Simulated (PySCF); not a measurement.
**MP2/pc-2 run of AlNH2ClF (SMILES [NH2][Al]([F])[Cl])**

What is the vertical ionisation energy of AlNH2ClF at MP2/pc-2? The job is set up through a Python script.

The results are computed with PySCF 2.14.0.

## (1) Starting point

The species is AlNH2ClF (6 atoms), meant as a singlet with charge 0. As SMILES, `[NH2][Al]([F])[Cl]`. The shape is that of a PBE0-D4/def2-TZVP optimisation.

Bond lengths: N1–Al2 1.746 Å, Al2–F3 1.641 Å, Al2–Cl4 2.079 Å, N1–H5 1.006 Å, N1–H6 1.006 Å. Angles: N1–Al2–F3 119.8°, N1–Al2–Cl4 121.2°, F3–Al2–Cl4 119.0°, Al2–N1–H5 124.6°, Al2–N1–H6 124.3°, H5–N1–H6 111.1°.

## (2) The energy at MP2/pc-2

run.py reads:

```python
from pyscf import gto, scf, mp

molecule = gto.Mole()
molecule.atom = '''
N     -0.212216     1.856845    -0.048755
Al     0.288183    -1.396697     0.174422
F      1.968717    -2.542627     2.515414
Cl    -1.211503    -3.872805    -2.482344
H      0.465440     3.139780     1.180701
H     -1.219062     2.694749    -1.426554
'''
molecule.basis = 'pc-2'
molecule.spin = 0
molecule.unit = 'bohr'
molecule.verbose = 3
molecule.max_memory = 1860
molecule.build()

mf = scf.RHF(molecule)
mf.conv_tol = 1e-10
mf.kernel()
if not mf.converged:
    mf = mf.newton().run(mf.mo_coeff, mf.mo_occ)

pt = mp.MP2(mf, frozen=12).run()
etot = pt.e_tot
print(f'total energy: {etot:.8f} hartree')
```

Started as:

```
$ OMP_NUM_THREADS=1 python run.py
```

What it wrote:

```text
converged SCF energy = -856.762737106217
E(RMP2) = -857.463392852915  E_corr = -0.700655746698376
E(SCS-RMP2) = -857.449751157239  E_corr = -0.687014051022411
total energy: -857.46339285 hartree
```

Run time: 12 s. Hardware: 1 thread of Arm Neoverse V1, shared host; peak memory 0.84 GiB.

## (3) The doublet cation, same level

input.py reads:

```python
from pyscf import gto, mp

mol = gto.Mole()
mol.atom = [
    ('N', (-0.112300, 0.982600, -0.025800)),
    ('Al', (0.152500, -0.739100, 0.092300)),
    ('F', (1.041800, -1.345500, 1.331100)),
    ('Cl', (-0.641100, -2.049400, -1.313600)),
    ('H', (0.246300, 1.661500, 0.624800)),
    ('H', (-0.645100, 1.426000, -0.754900)),
]
mol.charge = 1
mol.max_memory = 1860
mol.basis = 'pc-2'
mol.spin = 1
mol.verbose = 3
mol.build()

calc0 = mol.UHF()
calc0.conv_tol = 1e-10
calc0.kernel()
if not calc0.converged:
    calc0 = calc0.newton().run(calc0.mo_coeff, calc0.mo_occ)

pt = mp.MP2(calc0, frozen=12).run()
e_tot = pt.e_tot
print('Final energy', e_tot)
```

Started as:

```
$ OMP_NUM_THREADS=1 python input.py
```

What it wrote:

```text
converged SCF energy = -856.422875648108  <S^2> = 0.7581797  2S+1 = 2.008163
E(UMP2) = -857.068030759028  E_corr = -0.645155110920453
E(SCS-UMP2) = -857.057312747108  E_corr = -0.634437098999685
Final energy -857.0680307590284
```

Run time: 44 s. Hardware: 1 thread of Arm Neoverse V1, shared host; peak memory 1.3 GiB.

## (4) Outcome

At MP2/pc-2, 12 core orbitals frozen:

| quantity | value |
| --- | --- |
| singlet AlNH2ClF: total energy | -857.46339 Eh |
| singlet AlNH2ClF: dipole moment (Hartree–Fock density) | 2.56 D |
| singlet AlNH2ClF: HOMO energy (Hartree–Fock orbitals) | -11.60 eV |
| singlet AlNH2ClF: LUMO energy (Hartree–Fock orbitals) | 2.26 eV |
| singlet AlNH2ClF: HOMO–LUMO gap (Hartree–Fock orbitals) | 13.86 eV |
| singlet AlNH2ClF: correlation energy (12 core orbitals frozen) | -700.7 mEh |
| doublet cation: total energy | -857.06803 Eh |
| doublet cation: HOMO energy (Hartree–Fock orbitals) (highest over α and β) | -17.54 eV |
| doublet cation: LUMO energy (Hartree–Fock orbitals) (lowest over α and β) | -7.58 eV |
| doublet cation: correlation energy (12 core orbitals frozen) | -645.2 mEh |
| doublet cation: ⟨S²⟩ of the reference determinant | 0.758 |
| vertical ionisation energy (to the doublet cation) | 10.758 eV |

**Reading.** Removing an electron at fixed nuclei costs 10.76 eV (1038 kJ/mol). Mulliken charges (singlet AlNH2ClF) of the mean-field density run from -0.78 on N1 to +1.48 on Al2; they depend strongly on the basis.
